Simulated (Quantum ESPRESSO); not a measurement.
MoSe:

```
Mo Se
1.0
     3.50023    0.00000    0.00000
     0.00000    3.50023    0.00000
     0.00000    0.00000    3.50023
Mo Se
1 1
Direct
  0.00000 0.00000 0.00000
  0.50000 0.50000 0.50000
```

The cell was built by a generator and needn't be a form met in nature.

Program: Quantum ESPRESSO 7.5. Alike in all runs: task single point; level LDA+U; potentials or basis SSSP 1.3 efficiency PBE; no spin polarisation; cell as given; k mesh 8 × 8 × 8; cutoff (eV) 816; smearing fermi-dirac 0.05 eV.

Question: Order these runs on this cell by their pressure, lowest first.
A. U Mo d U = 3 eV
B. U Mo d U = 5 eV
C. U Mo d U = 4 eV
D. U Mo d U = 6 eV
E. U Mo d U = 8 eV

Answer: E (-29.7 GPa), D (-26.0 GPa), A (-23.9 GPa), C (-17.7 GPa), B (-15.2 GPa).

Caveats: the potentials were made for another functional, which shifts forces and pressure; U without spin polarisation on a metal has little footing (some runs); the pressure on the cell as given is tens of GPa (some runs).

Not every run made on this cell is shown here.

Timing: 5 timed runs behind this (LDA+U single point; inputs of 2 atoms) needed 33 to 96 s of wall time each (median 47 s), on one thread of Arm Neoverse V2. Launch command of the longest: `OMP_NUM_THREADS=1 pw.x -in pw.in > pw.out`. The hosts were shared with other jobs.
